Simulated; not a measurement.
**MnO (R-3m): seeking the equilibrium cell**

Where does the pressure of MnO (R-3m) vanish?

Computed with an electronic-structure code (DFT r²SCAN, scalar-relativistic, plane waves, PAW, unless a step's input says otherwise).

## (1) The structure to begin with

It takes space group R-3m (No. 166, trigonal). Conventional cell: a = 3.149 Å, b = 3.149 Å, c = 7.591 Å, α = 90.00°, β = 90.00°, γ = 120.00°. Mn (site symmetry -3m) has 6 O at 2.22 Å as nearest neighbours. O (site symmetry -3m) has 6 Mn at 2.22 Å as nearest neighbours.

As a file:

```cif
data_structure
_symmetry_space_group_name_H-M 'P 1'
_symmetry_Int_Tables_number 1
_cell_length_a 3.1159
_cell_length_b 3.1159
_cell_length_c 3.1159
_cell_angle_alpha 60.708
_cell_angle_beta 60.708
_cell_angle_gamma 60.708
_cell_volume 21.73
loop_
_atom_site_label
_atom_site_type_symbol
_atom_site_fract_x
_atom_site_fract_y
_atom_site_fract_z
_atom_site_occupancy
Mn1 Mn 0.00000 0.00000 0.00000 1
O1 O 0.50000 0.50000 0.50000 1
```

The moments start at Mn 5.00 μB.

## (2) First run, at the start cell

Input file input.yaml:

```yaml
crystal:
  lattice:
    - [1.57461, 0.90910151, 2.53046667]
    - [-1.57461, 0.90910151, 2.53046667]
    - [0.0, -1.81820301, 2.53046667]
  atoms:
    - { symbol: Mn, position: [1.0, 0.0, 0.0], spin: 5.0 }
    - { symbol: O, position: [0.5, 0.5, 0.5] }
basis:
  ecutwfc: 420
  ecutrho_ratio: 4
kpoints:
  mp_grid: { grid: [8, 8, 8] }
hamiltonian:
  xc: pbe
scf:
  occupations: { method: gaussian, width: 0.05 }
output:
  forces: true
  stress: true
  eigenvalues: true
  populations: true
magnetization:
  spin_polarized: true
relax:
  f_tol: 0.03
  max_steps: 60
  cell: { stress_tol: 0.3 }
```

On the command line:

```bash
$ dft run input.yaml --threads 2 --pin off --max-ram 5120MiB --backend cpu --events-out ev --progress --plain --runs-dir out
```

Log:

```text
Warning: RAYON_NUM_THREADS=2 ignored (pool sized by the plan → 2); use --threads N
Engine: dft, x86_64-unknown-linux-gnu
Pseudopotentials: kind: paw
Pseudopotential: Mn, paw, valence charge 15, recommended cutoff 420 eV (normal), Mn.paw
Pseudopotential: O, paw, valence charge 6, recommended cutoff 420 eV (normal), O.paw
Functional definition: PBE
  parameter kappa = 0.804
  parameter beta = 0.06672455060314922
  exchange = pbe_x(kappa = kappa, mu = beta*pi^2/3)
  correlation = pbe_c(beta = beta)
Crystal: 2 atoms, lattice volume = 21.734 Å³
Basis set: ecut = 420 eV, 411 PW (Γ), exchange–correlation on 48×48×48 points (8 copies of the dense FFT grid, shifted against one another)
Bands: 17, of which v1, the nominal top of the filled ones, is band 11 counted from 1 (10 counted from 0)
Symmetry: 12 space group operations
Space group: R-3m (ITA 166), of the structure as read, at distance tolerance 2.8e-5 Å
Magnetic group: BNS 166.97 (UNI 1327), of the structure as read, at distance tolerance 2.8e-5 Å
k-points: 65 of 512
Non-local potential: Mn, projectors of the file, l = 0: 3, l = 1: 2, l = 2: 3, l = 3: 1
Non-local potential: O, projectors of the file, l = 0: 2, l = 1: 2, l = 2: 1
PAW form: soft (Blöchl's): semilocal exchange-correlation on the pseudo side does not see the compensation charge
PAW one-centre angular grid: Mn, 590 points (default); XC on 64 Gauss nodes
PAW one-centre angular grid: O, 110 points (default); XC on 64 Gauss nodes
Initial density: superposition of atomic densities (chi_scale 0.1, normalization cell, long waves kept (reshape's long-wave potential 0.00 eV rms))
Starting moments: Σ|m| = 5 μB on 1 of 2 sites
Initial wavefunctions: pseudopotential atomic-orbital guess
Functional: x = pbe(κ = 0.804, μ = 0.2195149727645171), c = pbe(β = 0.06672455060314922)
SCF iter   1: F=—  HF=-4466.582401 eV  |F-HF|=—  |Δ(HF+E_count)|=         —  Δρ=8.85e-2 (↑8.85e-2 ↓8.74e-2)  dr2=5.10e0  dr2_m=9.44e-2  M=4.809 μB ∫|m|=4.809 μB  β_m=0.30  ethr=3.10e-3  ⟨swp⟩=3.6  Hψ=8971  notcnv=0
Mixer restart at iter 1: flushing history
preconditioner: auto → none  [metal: Δε(μ)=0.009 eV  Ē_g=13.051 eV  σ=0.050 eV  W_gap=0.10  n_scr=8 (ndim 8)  ℏωp=28.7 eV  f_vac=0.000  D(μ)=1.04/eV (n_scr^D=14)  sad-step TF]
SCF iter   2: F=—  HF=-4466.181970 eV  |F-HF|=—  |Δ(HF+E_count)|=   4.00e-1  Δρ=4.56e-2 (↑3.86e-2 ↓4.56e-2)  dr2=1.27e0  dr2_m=3.61e-2  M=4.841 μB ∫|m|=4.841 μB  β_m=0.42  ethr=3.10e-3  ⟨swp⟩=2.9  Hψ=5012  notcnv=0  defer=225
SCF iter   3: F=—  HF=-4466.161319 eV  |F-HF|=—  |Δ(HF+E_count)|=   2.07e-2  Δρ=1.76e-2 (↑1.32e-2 ↓1.76e-2)  dr2=5.69e-2  dr2_m=2.99e-2  M=4.821 μB ∫|m|=4.821 μB  β_m=0.57  ethr=3.10e-3  ⟨swp⟩=2.9  Hψ=4342  notcnv=0  defer=223
SCF iter   4: F=—  HF=-4466.144442 eV  |F-HF|=—  |Δ(HF+E_count)|=         —  Δρ=1.13e-2 (↑1.13e-2 ↓8.64e-3)  dr2=3.59e-3  dr2_m=1.80e-2  M=4.725 μB ∫|m|=4.725 μB  β_m=0.57  ethr=2.71e-4  ⟨swp⟩=2.5  Hψ=4182  notcnv=0  defer=226
Mixer restart at iter 4: flushing history
SCF iter   5: F=—  HF=-4466.160774 eV  |F-HF|=—  |Δ(HF+E_count)|=   1.63e-2  Δρ=4.07e-3 (↑4.07e-3 ↓3.13e-3)  dr2=6.91e-4  dr2_m=2.35e-3  M=4.738 μB ∫|m|=4.738 μB  β_m=0.73  ethr=1.71e-5  ⟨swp⟩=2.0  Hψ=3648  notcnv=0  defer=226
SCF iter   6: F=—  HF=-4466.168234 eV  |F-HF|=—  |Δ(HF+E_count)|=   7.46e-3  Δρ=8.96e-4 (↑8.08e-4 ↓8.96e-4)  dr2=3.70e-4  dr2_m=5.95e-5  M=4.752 μB ∫|m|=4.752 μB  β_m=0.86  ethr=3.29e-6  ⟨swp⟩=2.0  Hψ=3948  notcnv=0  defer=226
SCF iter   7: F=—  HF=-4466.168818 eV  |F-HF|=—  |Δ(HF+E_count)|=   5.84e-4  Δρ=1.75e-3 (↑1.75e-3 ↓8.31e-4)  dr2=4.09e-4  dr2_m=2.27e-4  M=4.763 μB ∫|m|=4.763 μB  β_m=0.74  ethr=1.76e-6  ⟨swp⟩=2.0  Hψ=3903  notcnv=0  defer=226
SCF iter   8: F=—  HF=-4466.168642 eV  |F-HF|=—  |Δ(HF+E_count)|=   1.76e-4  Δρ=1.48e-4 (↑1.33e-4 ↓1.48e-4)  dr2=1.02e-6  dr2_m=3.40e-6  M=4.763 μB ∫|m|=4.763 μB  β_m=0.86  ethr=1.76e-6  ⟨swp⟩=2.6  Hψ=3727  notcnv=0  defer=226
SCF iter   9: F=—  HF=-4466.168661 eV  |F-HF|=—  |Δ(HF+E_count)|=   1.87e-5  Δρ=1.10e-4 (↑1.10e-4 ↓6.71e-5)  dr2=1.32e-6  dr2_m=1.20e-6  M=4.765 μB ∫|m|=4.765 μB  β_m=0.70  ethr=4.84e-9  ⟨swp⟩=2.4  Hψ=3464  notcnv=0  defer=226
SCF iter  10: F=—  HF=-4466.168661 eV  |F-HF|=—  |Δ(HF+E_count)|=   7.23e-8  Δρ=1.07e-5 (↑9.54e-6 ↓1.07e-5)  dr2=2.92e-8  dr2_m=9.70e-9  M=4.765 μB ∫|m|=4.765 μB  β_m=0.84  ethr=4.84e-9  ⟨swp⟩=2.0  Hψ=3055  notcnv=0  defer=226
SCF iter  11: F=-4466.168661 eV  HF=-4466.168661 eV  |F-HF|=2.76e-10  |Δ(HF+E_count)|=   3.39e-8  Δρ=2.84e-6 (↑2.84e-6 ↓8.81e-7)  dr2=1.80e-9  dr2_m=3.40e-10  M=4.766 μB ∫|m|=4.766 μB  ethr=1.39e-10  ⟨swp⟩=4.3  Hψ=8651  notcnv=0
SCF 1 converged in 11 iterations: F = -4466.168661 eV  dr2 = 1.80e-9
relax step   1: F+E_penalty+E_count = -4466.16866072 eV  Δ(F+E_penalty+E_count) = +0.000e0 eV  max|allowed force component| = 1.683e-29 eV/Å  Δτ_max = 0.0000 Å  P = +1.472 GPa  Ω = 21.734 Å³  (11 SCF iters, dr2 threshold 1.00e-7 eV, accepted)
Crystal: 2 atoms, lattice volume = 21.879 Å³
Initial density: handed on by an earlier stage of this run
Starting moments: Σ|m| = 5 μB on 1 of 2 sites; this step starts from the density that it was given
Initial wavefunctions: those handed on with the density
iter 1 solved again at ethr=1.07e-6 eV; its pass at ethr=3.10e-3 eV (dr2=2.25e-4 eV) is discarded
SCF iter   1: F=—  HF=-4466.170371 eV  |F-HF|=—  |Δ(HF+E_count)|=         —  Δρ=2.70e-3 (↑2.70e-3 ↓2.35e-3)  dr2=2.25e-4  dr2_m=1.14e-3  M=4.803 μB ∫|m|=4.803 μB  β_m=0.65  ethr=1.07e-6  ⟨swp⟩=2.1  Hψ=12911  notcnv=0
preconditioner: auto → none  [metal: Δε(μ)=0.026 eV  Ē_g=13.225 eV  σ=0.050 eV  W_gap=0.28  n_scr=0 (ndim 8)  ℏωp=28.6 eV  f_vac=0.000  D(μ)=1.41/eV (n_scr^D=14)]
SCF iter   2: F=—  HF=-4466.170611 eV  |F-HF|=—  |Δ(HF+E_count)|=   2.40e-4  Δρ=1.08e-3 (↑9.13e-4 ↓1.08e-3)  dr2=3.14e-5  dr2_m=1.80e-4  M=4.805 μB ∫|m|=4.805 μB  β_m=0.65  ethr=1.07e-6  ⟨swp⟩=2.2  Hψ=3127  notcnv=0
SCF iter   3: F=—  HF=-4466.170754 eV  |F-HF|=—  |Δ(HF+E_count)|=   1.43e-4  Δρ=6.42e-4 (↑6.42e-4 ↓3.61e-4)  dr2=2.72e-5  dr2_m=4.30e-5  M=4.812 μB ∫|m|=4.812 μB  β_m=0.59  ethr=1.49e-7  ⟨swp⟩=2.0  Hψ=3538  notcnv=0
SCF iter   4: F=—  HF=-4466.170758 eV  |F-HF|=—  |Δ(HF+E_count)|=   3.37e-6  Δρ=1.10e-4 (↑5.42e-5 ↓1.10e-4)  dr2=1.66e-6  dr2_m=7.92e-7  M=4.811 μB ∫|m|=4.811 μB  β_m=0.73  ethr=1.30e-7  ⟨swp⟩=2.5  Hψ=3279  notcnv=0
SCF iter   5: F=—  HF=-4466.170762 eV  |F-HF|=—  |Δ(HF+E_count)|=   4.39e-6  Δρ=9.95e-5 (↑9.95e-5 ↓3.83e-5)  dr2=7.01e-7  dr2_m=8.33e-7  M=4.812 μB ∫|m|=4.812 μB  β_m=0.64  ethr=7.92e-9  ⟨swp⟩=2.0  Hψ=3488  notcnv=0
SCF iter   6: F=—  HF=-4466.170762 eV  |F-HF|=—  |Δ(HF+E_count)|=   3.16e-8  Δρ=2.04e-5 (↑1.08e-5 ↓2.04e-5)  dr2=8.31e-8  dr2_m=3.41e-8  M=4.812 μB ∫|m|=4.812 μB  β_m=0.82  ethr=3.34e-9  ⟨swp⟩=2.3  Hψ=3313  notcnv=0
SCF iter   7: F=-4466.170762 eV  HF=-4466.170762 eV  |F-HF|=4.34e-8  |Δ(HF+E_count)|=   1.03e-7  Δρ=1.14e-5 (↑6.89e-6 ↓1.14e-5)  dr2=5.07e-8  dr2_m=5.96e-9  M=4.813 μB ∫|m|=4.813 μB  ethr=3.96e-10  ⟨swp⟩=2.0  Hψ=6915  notcnv=0
SCF 2 converged in 7 iterations: F = -4466.170762 eV  dr2 = 5.07e-8
relax step   2: F+E_penalty+E_count = -4466.17076197 eV  Δ(F+E_penalty+E_count) = -2.101e-3 eV  max|allowed force component| = 1.788e-29 eV/Å  Δτ_max = 0.0000 Å  P = +1.278 GPa  Ω = 21.879 Å³  energy of the carried Pulay correction = -5.672e-4 eV  (7 SCF iters, dr2 threshold 2.00e-7 eV, accepted)
Crystal: 2 atoms, lattice volume = 22.433 Å³
Basis set: ecut = 420 eV, 423 PW (Γ), exchange–correlation on 48×48×48 points (8 copies of the dense FFT grid, shifted against one another)
iter 1 solved again at ethr=2.40e-6 eV; its pass at ethr=3.10e-3 eV (dr2=5.03e-4 eV) is discarded
SCF iter   1: F=—  HF=-4466.163966 eV  |F-HF|=—  |Δ(HF+E_count)|=         —  Δρ=2.17e-3 (↑1.25e-3 ↓2.17e-3)  dr2=4.90e-4  dr2_m=5.44e-4  M=4.833 μB ∫|m|=4.833 μB  β_m=0.65  ethr=2.40e-6  ⟨swp⟩=1.5  Hψ=12219  notcnv=0
preconditioner: auto → none  [metal: Δε(μ)=0.044 eV  Ē_g=13.040 eV  σ=0.050 eV  W_gap=0.46  n_scr=0 (ndim 8)  ℏωp=28.3 eV  f_vac=0.000  D(μ)=0.61/eV (n_scr^D=0)]
SCF iter   2: F=—  HF=-4466.166176 eV  |F-HF|=—  |Δ(HF+E_count)|=   2.21e-3  Δρ=1.47e-3 (↑1.47e-3 ↓7.86e-4)  dr2=1.74e-4  dr2_m=2.03e-4  M=4.833 μB ∫|m|=4.833 μB  β_m=0.57  ethr=2.33e-6  ⟨swp⟩=2.0  Hψ=3989  notcnv=0
SCF iter   3: F=—  HF=-4466.166620 eV  |F-HF|=—  |Δ(HF+E_count)|=   4.44e-4  Δρ=6.61e-4 (↑1.95e-4 ↓6.61e-4)  dr2=8.94e-5  dr2_m=2.97e-5  M=4.833 μB ∫|m|=4.833 μB  β_m=0.58  ethr=8.30e-7  ⟨swp⟩=2.4  Hψ=3716  notcnv=0
SCF iter   4: F=—  HF=-4466.166943 eV  |F-HF|=—  |Δ(HF+E_count)|=   3.23e-4  Δρ=2.11e-4 (↑1.46e-4 ↓2.11e-4)  dr2=3.24e-6  dr2_m=5.56e-6  M=4.833 μB ∫|m|=4.833 μB  β_m=0.79  ethr=4.26e-7  ⟨swp⟩=2.3  Hψ=3316  notcnv=0
SCF iter   5: F=—  HF=-4466.166968 eV  |F-HF|=—  |Δ(HF+E_count)|=   2.58e-5  Δρ=2.50e-5 (↑2.50e-5 ↓2.07e-5)  dr2=2.01e-7  dr2_m=4.01e-8  M=4.833 μB ∫|m|=4.833 μB  β_m=0.88  ethr=1.54e-8  ⟨swp⟩=2.3  Hψ=3443  notcnv=0
SCF iter   6: F=—  HF=-4466.166969 eV  |F-HF|=—  |Δ(HF+E_count)|=   2.79e-7  Δρ=1.88e-5 (↑1.88e-5 ↓1.03e-5)  dr2=1.27e-7  dr2_m=6.77e-9  M=4.833 μB ∫|m|=4.833 μB  β_m=0.73  ethr=9.55e-10  ⟨swp⟩=2.0  Hψ=3522  notcnv=0
SCF iter   7: F=-4466.166969 eV  HF=-4466.166969 eV  |F-HF|=1.64e-8  |Δ(HF+E_count)|=   2.59e-8  Δρ=5.82e-6 (↑3.95e-6 ↓5.82e-6)  dr2=2.05e-8  dr2_m=4.03e-10  M=4.833 μB ∫|m|=4.833 μB  ethr=6.06e-10  ⟨swp⟩=2.7  Hψ=7019  notcnv=0
SCF 3 converged in 7 iterations: F = -4466.166969 eV  dr2 = 2.05e-8
relax step   3: F+E_penalty+E_count = -4466.16696872 eV  Δ(F+E_penalty+E_count) = +3.793e-3 eV  max|allowed force component| = 4.628e-29 eV/Å  Δτ_max = 0.0000 Å  P = -2.384 GPa  Ω = 22.433 Å³  energy of the carried Pulay correction = -2.680e-3 eV  (7 SCF iters, dr2 threshold 2.00e-7 eV, rejected (line search))
[... 13 lines left out ...]
relax step   4: F+E_penalty+E_count = -4466.17095046 eV  Δ(F+E_penalty+E_count) = -1.885e-4 eV  max|allowed force component| = 1.788e-29 eV/Å  Δτ_max = 0.0000 Å  P = +0.175 GPa  Ω = 22.069 Å³  energy of the carried Pulay correction = -1.298e-3 eV  (9 SCF iters, accepted)
[... 11 lines left out ...]
relax step   5: F+E_penalty+E_count = -4466.17244947 eV  Δ(F+E_penalty+E_count) = -1.499e-3 eV  max|allowed force component| = 3.155e-30 eV/Å  Δτ_max = 0.0000 Å  P = +0.280 GPa  Ω = 22.069 Å³  stress off target by 3.63e-1 GPa  SCF on the basis re-selected at this cell (its energy is not comparable with the rows above)  (7 SCF iters)
[... 10 lines left out ...]
relax step   6: F+E_penalty+E_count = -4466.17231971 eV  Δ(F+E_penalty+E_count) = +1.298e-4 eV  max|allowed force component| = 1.473e-29 eV/Å  Δτ_max = 0.0000 Å  P = -0.023 GPa  Ω = 22.113 Å³  energy of the carried Pulay correction = -1.697e-4 eV  (5 SCF iters, dr2 threshold 2.00e-7 eV, accepted)
iter 1 solved again at ethr=9.92e-10 eV; its pass at ethr=3.10e-3 eV (dr2=2.08e-7 eV) is discarded
SCF iter   1: F=—  HF=-4466.172448 eV  |F-HF|=—  |Δ(HF+E_count)|=         —  Δρ=9.14e-6 (↑9.01e-6 ↓9.14e-6)  dr2=2.89e-8  dr2_m=1.41e-9  M=4.831 μB ∫|m|=4.831 μB  β_m=0.65  ethr=9.92e-10  ⟨swp⟩=3.0  Hψ=15776  notcnv=0
preconditioner: auto → none  [metal: Δε(μ)=0.043 eV  Ē_g=13.139 eV  σ=0.050 eV  W_gap=0.45  n_scr=0 (ndim 8)  ℏωp=28.5 eV  f_vac=0.000  D(μ)=0.63/eV (n_scr^D=0)]
SCF iter   2: F=—  HF=-4466.172448 eV  |F-HF|=—  |Δ(HF+E_count)|=   2.43e-8  Δρ=6.87e-6 (↑6.87e-6 ↓6.22e-6)  dr2=2.67e-8  dr2_m=2.41e-10  M=4.831 μB ∫|m|=4.831 μB  β_m=0.36  ethr=1.38e-10  ⟨swp⟩=2.0  Hψ=3047  notcnv=0
SCF iter   3: F=—  HF=-4466.172448 eV  |F-HF|=—  |Δ(HF+E_count)|=   6.60e-9  Δρ=2.81e-6 (↑2.81e-6 ↓2.67e-6)  dr2=1.74e-9  dr2_m=1.46e-10  M=4.831 μB ∫|m|=4.831 μB  β_m=0.65  ethr=1.27e-10  ⟨swp⟩=2.0  Hψ=2986  notcnv=0
SCF iter   4: F=—  HF=-4466.172448 eV  |F-HF|=—  |Δ(HF+E_count)|=   8.12e-9  Δρ=7.32e-7 (↑6.56e-7 ↓7.32e-7)  dr2=2.96e-10  dr2_m=1.04e-11  M=4.831 μB ∫|m|=4.831 μB  β_m=0.63  ethr=8.29e-12  ⟨swp⟩=2.0  Hψ=3040  notcnv=0
SCF iter   5: F=-4466.172448 eV  HF=-4466.172448 eV  |F-HF|=5.64e-11  |Δ(HF+E_count)|=  4.47e-10  Δρ=4.91e-7 (↑3.45e-7 ↓4.91e-7)  dr2=7.69e-11  dr2_m=2.17e-11  M=4.831 μB ∫|m|=4.831 μB  ethr=1.41e-12  ⟨swp⟩=2.0  Hψ=6982  notcnv=0
SCF 7 converged in 5 iterations: F = -4466.172448 eV  dr2 = 7.69e-11
relax step   7: F+E_penalty+E_count = -4466.17244811 eV  Δ(F+E_penalty+E_count) = -1.284e-4 eV  max|allowed force component| = 2.104e-30 eV/Å  Δτ_max = 0.0000 Å  P = -0.018 GPa  Ω = 22.113 Å³  stress off target by 3.44e-2 GPa  SCF on the basis re-selected at this cell (its energy is not comparable with the rows above)  (5 SCF iters)
basis re-selected at this cell: Δ(F+E_penalty+E_count) = -1.284e-4 eV, ΔP = +0.005 GPa vs the last step (what re-selecting the basis moved, of the pressure what is left beyond the Pulay correction that the steps carried, after the strain that the cell walked since its last selection, with what the two solves' SCF thresholds leave and, on support functions, any second-order correction that the steps lacked; it is no measure of the basis error at this ecutwfc). This SCF's stress stands 3.44e-2 GPa from its target on what of the cell is left free (relax.cell.stress_tol is 3.00e-1 GPa) and its largest allowed force component is 2.10e-30 eV/Å (relax.f_tol is 3.00e-2 eV/Å): within both
SCF converged after 5 iterations
Magnetization: 4.8313 μB (12.9157 up, 8.0843 down)
Absolute magnetization: 4.8313 μB (∫|ρ↑−ρ↓|, with the PAW one-centre terms)
Spin contamination: 0.0092 ħ² per cell (⟨S²⟩ above its minimum at these occupations)
Per-site moments (μB) at R_I (Å): [(4.090597579577372, 0.918966243366266), (0.24151141788834715, 0.918966243366266)]
Free energy (F): -4466.172448 eV
Harris-Foulkes:  -4466.172448 eV  (|F-HF|=5.64e-11)
Internal energy: -4466.171665 eV  (E = F + TS)
E sigma→0 (E₀):  -4466.172056 eV
Entropy (-TS):   -0.000783 eV (-0.392 meV/atom)
Fermi energy:    13.264719 eV
--- Per-component energies (eV) ---
  E_band       = -249.414443
  E_kinetic    = 473.863445
  E_local      = -2239.355939  (includes V_loc(G=0)·N_el)
  E_nonlocal   = 302.826519
  E_hartree    = 897.708141
  E_xc         = -184.472572
  E_vxc        = -235.650678  (∫ρ·V_xc dr)
  E_paw        = -1466.107658  (= ΣΔE_a)
  E_vpaw       = -346.516557  (= ΣTr[D̂ρ^β])
  E_aug_tail   = 0.002401  (compensation charges beyond the density's cutoff)
  E_ewald      = -2250.636002
  E_smearing   = -0.000783  (= −TS)
  E_closure    = 0.000000  (closes the sum)
  Σ components = -4466.172448   (vs F -4466.172448, Δ=0.00e0)
--- Forces (eV/Å), atoms counted from 1 ---
  atom   1  Mn     0.00000000     0.00000000     0.00000000
  atom   2  O     -0.00000000     0.00000000     0.00000000
  max |Σ_I F_I| component: 2.95e-29 eV/Å
--- Stress (GPa, compression-positive) ---
       -0.034369      -0.000000       0.000000
       -0.000000      -0.034369       0.000000
        0.000000       0.000000       0.014824
  P = ⅓ Tr σ = -0.0180 GPa (-0.180 kbar)
--- Band table (eV; the first three rows and the last of 130) ---
  k-point 0 ↑: bands = ["-68.3188", "-37.0593", "-37.0592", "-37.0592", "-6.9365", "9.5601", "9.5601", "9.5622", "10.0784", "10.0784", "10.0797", "10.6055", "10.6055", "12.7085", "27.1882", "29.4486", "29.4486"]
  k-point 1 ↑: bands = ["-68.3179", "-37.0684", "-37.0605", "-37.0604", "-6.8071", "8.3597", "8.8303", "8.8322", "10.2387", "10.2395", "10.3963", "11.3628", "11.3631", "13.7193", "25.5839", "28.8540", "28.8605"]
  k-point 2 ↑: bands = ["-68.3157", "-37.0905", "-37.0633", "-37.0632", "-6.4775", "6.7319", "7.9789", "7.9809", "10.5301", "10.5309", "10.7400", "12.4010", "12.4011", "15.3585", "23.1232", "27.1485", "27.1533"]
  k-point 64 ↓: bands = ["-63.5021", "-32.4181", "-32.3480", "-32.3480", "-5.5391", "5.9685", "8.4830", "8.4830", "15.2565", "15.3051", "15.3051", "16.9586", "16.9586", "17.7988", "22.5656", "26.4862", "26.4862"]
--- Relaxed structure (5 steps of the walk, 4 accepted, 2 SCFs on fresh bases) ---
  F+E_penalty+E_count = -4466.17244811 eV   max|allowed force component| = 2.104e-30 eV/Å   (the final SCF, on the basis selected at the relaxed cell)
  cell:  # Å, volume = 22.1135 Å³
    - [1.5754801731609873, 0.9096039037713165, 2.5718182136915524]
    - [-1.5754801731609873, 0.9096039037713165, 2.5718182136915524]
    - [2.9854620675361297e-35, -1.8192078024609262, 2.571818215488857]
  atoms:
    - { symbol: Mn, position: [1.0, 0.0, 5.551115123125783e-17] }
    - { symbol: O, position: [0.49999999999999994, 0.49999999999999994, 0.5] }
--- Löwdin populations: 2 sites ---
  site symbol       q [e]    m [muB]
     0     Mn     13.8489     4.5234
     1      O      7.0326     0.2921
  spilling = 0.005646 (of n_electrons = 21.000000)
```

It took 8.3 s on 2 threads of Intel Xeon 6975P-C (Granite Rapids), shared host; peak memory 0.38 GiB.

Relaxation path:

| step | energy from step 1 (meV/atom) | largest force component (eV/Å) | pressure (GPa) | volume (Å³/atom) |
| --- | --- | --- | --- | --- |
| 1 | 0.0 | 0.000 | 1.47 | 10.867 |
| 2 | -1.1 | 0.000 | 1.28 | 10.940 |
| 3 | 0.8 | 0.000 | -2.38 | 11.217 |
| 4 | -1.1 | 0.000 | 0.18 | 11.035 |
| 5 | -1.9 | 0.000 | 0.28 | 11.035 |
| 6 | -1.8 | 0.000 | -0.02 | 11.057 |
| 7 | -1.9 | 0.000 | -0.02 | 11.057 |

Step 1 is the start. Step 3 was tried and not accepted. Step 5 repeats a cell on a basis chosen anew, so the energy can jump there without a move. Step 7 repeats the geometry before it on a plane-wave basis chosen anew for the final cell, which shifts the energy by -0.1 meV/atom.

Read off: volume 11.057 Å³/atom, pressure -0.02 GPa, no gap, moments in the atoms' spheres Mn 4.09; O 0.24 μB.

[end of part 1 of 3]
